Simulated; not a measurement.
# NiTe2 (CdCl2 (3R octahedral) bulk): independent-particle optics, part 2 of 2

Aim: the dielectric function of NiTe2 (CdCl2 (3R octahedral) bulk) in the independent-particle picture, and how it depends on the functional. Plan: optics with PBE on 6×6×6; optics with r2SCAN on 6×6×6.

Plane waves, PAW; no local fields, no excitons; no spin polarisation; no spin-orbit coupling unless a run is so named. The steps go on from the part before.

## (3) Optics, r2SCAN

input.yaml reads:

```yaml
crystal:
  lattice:
    - [1.88120904, 1.0861165456, 5.7965096019]
    - [-1.88120904, 1.0861165456, 5.7965096019]
    - [0.0, -2.1722330913, 5.7965096019]
  atoms:
    - { symbol: Ni, position: [0.0, 0.0, 0.0] }
    - { symbol: Te, position: [0.2556360968, 0.2556360968, 0.2556360968] }
    - { symbol: Te, position: [0.7443639032, 0.7443639032, 0.7443639032] }
kpoints:
  mp_grid: { grid: [6, 6, 6] }
hamiltonian:
  xc: r2scan
scf:
  occupations: { method: fermi_dirac, width: 0.02 }
output:
  optics:
    e_range: [0, 12]
    de: 0.05
    sigma: 0.1
    bands: { spectra_wanted_up_to: 12 }
```

The run is started by

```bash
dft run input.yaml --threads 4 --pin off --max-ram 3686MiB --backend cpu --events-out ev --progress --plain --runs-dir out
```

Log:

```text
Warning: RAYON_NUM_THREADS=4 ignored (pool sized by the plan → 4); use --threads N
basis.fft_grid_basis auto: the FFT boxes are laid along the combinations [[1, 0, -1], [0, 1, -1], [0, 0, 1]] of the cell's own vectors, 3.762, 3.762 and 6.190 Å long. The dense box has 30×30×48 points. Along the cell's own vectors, as sized, it would have 48×48×48, 2.56 times as many. Of the 12 symmetry operations that the crystal satisfies within crystal.symmetry.tolerance (time reversal apart; of a slab, those that keep its plane) the dense box along the cell's own vectors carries 12, and the one as laid loses 8 of those. basis.fft_grid_basis: typed keeps the cell's own vectors: state it where this run's energies or levels are differenced outside the engine with another run's, or held beside a run that keeps those vectors.
Engine: dft, aarch64-unknown-linux-gnu
Pseudopotentials: kind: paw
Pseudopotential: Ni, paw, valence charge 18, recommended cutoff 500 eV (meta_gga), Ni.paw
Pseudopotential: Te, paw, valence charge 16, recommended cutoff 500 eV (meta_gga), Te.paw
Functional definition: r2SCAN
  parameter k0 = 0.174
  parameter k1 = 0.065
  parameter a1 = 4.9479
  exchange = r2scan_x(k0 = k0, k1 = k1, a1 = a1)
  correlation = r2scan_c
Crystal: 3 atoms, lattice volume = 71.061 Å³
Basis set: ecut = 500 eV, 1815 PW (Γ), FFT grids on a1−a3, a2−a3, a3, exchange–correlation on 120×120×192 points (64 copies of the dense FFT grid, shifted against one another)
Bands: 30, of which v1, the nominal top of the filled ones, is band 25 counted from 1 (24 counted from 0)
Symmetry: 12 space group operations
Space group: R-3m (ITA 166), of the structure as read, at distance tolerance 4.1e-5 Å
k-points: 32 of 216
Non-local potential: Ni, projectors of the file, l = 0: 3, l = 1: 2, l = 2: 3, l = 3: 1
Non-local potential: Te, projectors of the file, l = 0: 2, l = 1: 2, l = 2: 2, l = 3: 2
PAW form: soft (Blöchl's): semilocal exchange-correlation on the pseudo side does not see the compensation charge
PAW frozen core: Ni, regenerated for the run's functional (the file was generated under x = pbe(κ = 0.804, μ = 0.2195149727645171), c = pbe(β = 0.06672455060314922))
PAW frozen core: Te, regenerated for the run's functional (the file was generated under x = pbe(κ = 0.804, μ = 0.2195149727645171), c = pbe(β = 0.06672455060314922))
PAW one-centre angular grid: Ni, 590 points (default); XC on 160 Gauss nodes
PAW one-centre angular grid: Te, 590 points (default); XC on 160 Gauss nodes
Initial density: superposition of atomic densities (neutral atoms: chi_scale 0, normalization atom), corrected by the library's trained network
Initial wavefunctions: pseudopotential atomic-orbital guess
Functional: x = r2scan, c = r2scan; τ floored in thin density (d = 2e-4 eV/Å³)
SCF iter   1: F=—  HF=-19835.434832 eV  |F-HF|=—  |Δ(HF+E_count)|=         —  Δρ=8.21e-3  dr2=3.17e-2  dr2_τ=4.39e-2  ethr=1.77e-3  ⟨swp⟩=7.2  Hψ=4255  notcnv=0
preconditioner: auto → LDOS  [metal: Δε(μ)=0.012 eV  Ē_g=8.753 eV  σ=0.020 eV  W_gap=0.15  n_scr=22 (ndim 8)  ℏωp=20.7 eV  f_vac=0.029  D(μ)=3.43/eV (n_scr^D=28)  β→1.0]
SCF iter   2: F=—  HF=-19835.525850 eV  |F-HF|=—  |Δ(HF+E_count)|=   9.10e-2  Δρ=5.85e-3  dr2=2.31e-2  dr2_τ=1.48e-4  ethr=6.33e-5  ⟨swp⟩=3.1  Hψ=2211  notcnv=0  defer=23
SCF iter   3: F=—  HF=-19835.524652 eV  |F-HF|=—  |Δ(HF+E_count)|=   1.20e-3  Δρ=2.73e-3  dr2=4.95e-3  dr2_τ=1.01e-4  ethr=4.62e-5  ⟨swp⟩=2.9  Hψ=1844  notcnv=0  defer=23
SCF iter   4: F=—  HF=-19835.524406 eV  |F-HF|=—  |Δ(HF+E_count)|=   2.45e-4  Δρ=9.76e-4  dr2=1.44e-3  dr2_τ=2.48e-5  ethr=9.90e-6  ⟨swp⟩=2.1  Hψ=1750  notcnv=0  defer=23
SCF iter   5: F=—  HF=-19835.524269 eV  |F-HF|=—  |Δ(HF+E_count)|=   1.38e-4  Δρ=1.24e-3  dr2=7.25e-4  dr2_τ=2.76e-6  ethr=2.88e-6  ⟨swp⟩=2.0  Hψ=1728  notcnv=0  defer=23
SCF iter   6: F=—  HF=-19835.524191 eV  |F-HF|=—  |Δ(HF+E_count)|=   7.72e-5  Δρ=3.74e-4  dr2=7.02e-5  dr2_τ=5.41e-7  ethr=1.45e-6  ⟨swp⟩=2.0  Hψ=1242  notcnv=0  defer=23
SCF iter   7: F=—  HF=-19835.524192 eV  |F-HF|=—  |Δ(HF+E_count)|=   1.72e-7  Δρ=5.35e-5  dr2=1.90e-6  dr2_τ=3.72e-8  ethr=1.40e-7  ⟨swp⟩=1.6  Hψ=977  notcnv=0  defer=23
SCF iter   8: F=—  HF=-19835.524193 eV  |F-HF|=—  |Δ(HF+E_count)|=   1.58e-6  Δρ=2.32e-5  dr2=2.73e-7  dr2_τ=1.23e-9  ethr=3.80e-9  ⟨swp⟩=2.0  Hψ=1251  notcnv=0  defer=23
SCF iter   9: F=—  HF=-19835.524193 eV  |F-HF|=—  |Δ(HF+E_count)|=   2.74e-8  Δρ=5.50e-6  dr2=2.47e-8  dr2_τ=3.04e-10  ethr=5.46e-10  ⟨swp⟩=2.6  Hψ=1559  notcnv=0  defer=23
SCF iter  10: F=—  HF=-19835.524193 eV  |F-HF|=—  |Δ(HF+E_count)|=   1.54e-9  Δρ=2.32e-6  dr2=3.38e-9  dr2_τ=1.28e-11  ethr=4.94e-11  ⟨swp⟩=1.4  Hψ=954  notcnv=0  defer=23
SCF iter  11: F=—  HF=-19835.524193 eV  |F-HF|=—  |Δ(HF+E_count)|=  6.55e-11  Δρ=2.67e-7  dr2=3.04e-11  dr2_τ=8.11e-13  ethr=6.76e-12  ⟨swp⟩=1.9  Hψ=1024  notcnv=0  defer=23
SCF iter  12: F=-19835.524193 eV  HF=-19835.524193 eV  |F-HF|=7.28e-12  |Δ(HF+E_count)|=  1.09e-11  Δρ=9.11e-8  dr2=6.88e-12  dr2_τ=1.87e-13  ethr=1.00e-12  ⟨swp⟩=6.9  Hψ=3124  notcnv=0
SCF 1 converged in 12 iterations: F = -19835.524193 eV  dr2 = 6.88e-12
NSCF: frozen V_eff on 32 k-points
Optics k sum: 0 of 32 k-points
[...]
output.optics: what the bands over the 48 summed would add to eps1, eps2 and the energy-loss function is held between a lower and an upper bound (8 Lanczos steps). eps1, eps2 and their loss function (loss_summed_bands) are given on every row as the summed bands alone make them. Along an axis, on a row where the two bounds hold the loss function to about 1 % of the greater of itself and 0.5 % of |1/eps|, its cell (loss_completed) is given, with the completed eps1 and eps2 that it is formed of (a cell that is left empty reads nan in the table and null in the record). The two bounds hold it so along every axis on all 240 rows up to 12.000 eV. The run works to bound the rows up to 12.000 eV and no higher ones: a peak of the loss function over that energy may be left empty with no warning. To have the run work for it, set output.optics.bands.spectra_wanted_up_to to a higher energy. perfect_screening_sum, loss_f_sum_n_eff and, beside carriers, perfect_screening_limit are those of loss_summed_bands: over the bounded function the two sums would run over rows that are not all bounded, and lack what the bands left out lay past the top of the energy grid. Bounded is said of the bands left out alone, which are those that the basis at basis.ecutwfc holds: it says nothing of that cutoff, of the k-point mesh, of what the sum inside its cells errs by (eps2_relative_error), of the factors of all_electron_strengths, nor of how far the SCF is converged. The bands left out are taken at the k-points, and what their mean over the points' cells stands off that by is in neither bound: the run's estimate of it, which the test of a row counts in, is 0.03 % of |eps| at the most among the values given; where the mean stood off by over 0.5 % the points' spread read 0.1 to 3 times that
SCF converged after 12 iterations
Free energy (F): -19835.524193 eV
Harris-Foulkes:  -19835.524193 eV  (|F-HF|=7.28e-12)
Internal energy: -19835.520018 eV  (E = F + TS)
E sigma→0 (E₀):  -19835.522106 eV
Entropy (-TS):   -0.004175 eV (-1.392 meV/atom)
Fermi energy:    11.521975 eV
--- Per-component energies (eV) ---
  E_band       = -901.980786
  E_kinetic    = 645.219809
  E_local      = -7633.756831  (includes V_loc(G=0)·N_el)
  E_nonlocal   = 21.021323
  E_hartree    = 3865.591172
  E_xc         = -309.543660
  E_vxc        = -340.844718  (∫ρ·V_xc dr)
  E_paw        = -11019.188654  (= ΣΔE_a)
  E_vpaw       = -1347.050567  (= ΣTr[D̂ρ^β])
  E_aug_tail   = 0.000164  (compensation charges beyond the density's cutoff)
  E_vtau       = 22.247528  (kinetic-family band-sum trace: ∫τ·v_τ [+ j·A + Jᵃ·Aᵃ] dr)
  E_ewald      = -5405.132983
  E_core_change = 0.269642  (= ΣΔE_core)
  E_smearing   = -0.004175  (= −TS)
  E_closure    = -0.000000  (closes the sum)
  Σ components = -19835.524193   (vs F -19835.524193, Δ=0.00e0)
--- Band table (eV; the first three rows and the last of 32) ---
  k-point 0: bands = ["-95.9126", "-54.8444", "-54.8444", "-54.8316", "-26.5849", "-26.5849", "-26.5795", "-26.5795", "-26.5783", "-26.5770", "-26.5681", "-26.5681", "-26.5565", "-26.5565", "-2.6953", "0.1364", "5.2943", "7.7323", "7.7323", "8.9600", "8.9600", "9.4256", "12.0707", "12.0707", "13.0380", "13.0452", "13.0452", "16.3734", "17.8423", "17.8423"]
  k-point 1: bands = ["-95.9126", "-54.8446", "-54.8444", "-54.8316", "-26.5849", "-26.5846", "-26.5804", "-26.5782", "-26.5773", "-26.5755", "-26.5673", "-26.5655", "-26.5577", "-26.5559", "-2.3417", "0.2440", "5.7011", "7.3945", "7.8185", "8.7017", "8.8403", "9.3325", "10.3872", "11.3656", "11.5679", "12.8611", "12.9282", "16.4549", "18.5509", "19.0483"]
  k-point 2: bands = ["-95.9125", "-54.8451", "-54.8446", "-54.8315", "-26.5856", "-26.5838", "-26.5812", "-26.5771", "-26.5763", "-26.5720", "-26.5649", "-26.5602", "-26.5600", "-26.5542", "-1.3726", "0.3571", "6.1730", "6.9594", "7.4154", "7.9644", "8.7606", "8.9687", "9.3997", "10.0250", "10.1868", "12.2664", "12.5740", "15.6650", "17.4757", "19.6255"]
  k-point 31: bands = ["-95.9126", "-54.8443", "-54.8443", "-54.8316", "-26.5826", "-26.5826", "-26.5792", "-26.5792", "-26.5783", "-26.5770", "-26.5674", "-26.5674", "-26.5598", "-26.5598", "-2.2854", "-0.8299", "7.4523", "7.7734", "7.7734", "8.9649", "8.9649", "9.5519", "10.1167", "11.6860", "11.6860", "13.3219", "13.3219", "16.7885", "18.1435", "18.3562"]
```

Run time: 2.2 min. Hardware: 4 threads of Arm Neoverse V1, shared host; peak memory 1.1 GiB.

optics.tsv begins:

```
# eps2_relative_error = 0.0020
# drude_weight_relative_error = 0.0041
# drude_damping_ev = 0e0
# drude_plasma_energy_squared_ev2(xx yy zz xy xz yz) = 23.889919 23.889919 16.771065 -0.000000 -0.000000 0.000000
# drude_plasma_energy_ev(xx yy zz) = 4.887731 4.887731 4.095249
# f_sum_n_eff(xx yy zz) = 22.338410 22.338410 22.098380 of n_electrons = 50.000000
# n_bands = 48
# n_bands_set_by = photon_energy
# valid_up_to_ev = 20.480463
```

The dielectric function from optics.tsv (yy equals xx), one row in 15 (narrow peaks fall between the rows):

```tsv
E (eV)	ε₂ xx	ε₂ zz	ε₁ xx	ε₁ zz
0.05	8.50	16.46	-9489.60	-6647.70
0.80	33.19	24.39	-24.67	-9.77
1.55	26.34	17.33	-6.04	-3.80
2.30	14.15	11.76	-7.41	0.43
3.05	8.38	7.31	-3.37	2.00
3.80	5.69	9.60	-2.46	1.32
4.55	4.15	8.89	0.76	-0.66
5.30	8.69	6.31	1.86	-1.04
6.05	6.61	4.46	-1.78	-0.64
6.80	4.64	6.11	-1.33	0.60
7.55	4.60	4.40	-0.63	-1.19
8.30	3.79	3.81	-0.43	-0.29
9.05	4.19	4.20	-0.75	-0.49
9.80	3.57	3.47	-1.39	-1.25
10.55	2.87	2.98	-1.82	-1.56
11.30	2.17	2.13	-1.51	-1.43
```

Tallest peaks of ε₂ (mean of the periodic axes): 15.7 at 0.10 eV, 41.0 at 0.65 eV, 28.5 at 1.30 eV.

## (4) The levels side by side

```
 level   mesh  tallest peak of ε₂     time
   PBE  6×6×6     52.3 at 0.55 eV     92 s
r2SCAN  6×6×6     41.0 at 0.65 eV  2.2 min
```

## (5) Results

The summary covers parts 1 to 2.

| quantity | value |
| --- | --- |
| tallest peak of ε₂, PBE | 52.3 at 0.55 eV |
| tallest peak of ε₂, r2SCAN | 41.0 at 0.65 eV |

**Reading.** The bands overlap (by 1.8 eV on the mesh), so no ε∞ is quoted there; free carriers add a Drude term, which without damping shows in ε₁ alone. For such bands the peaks and the Drude weight on a 6×6×6 mesh aren't converged.
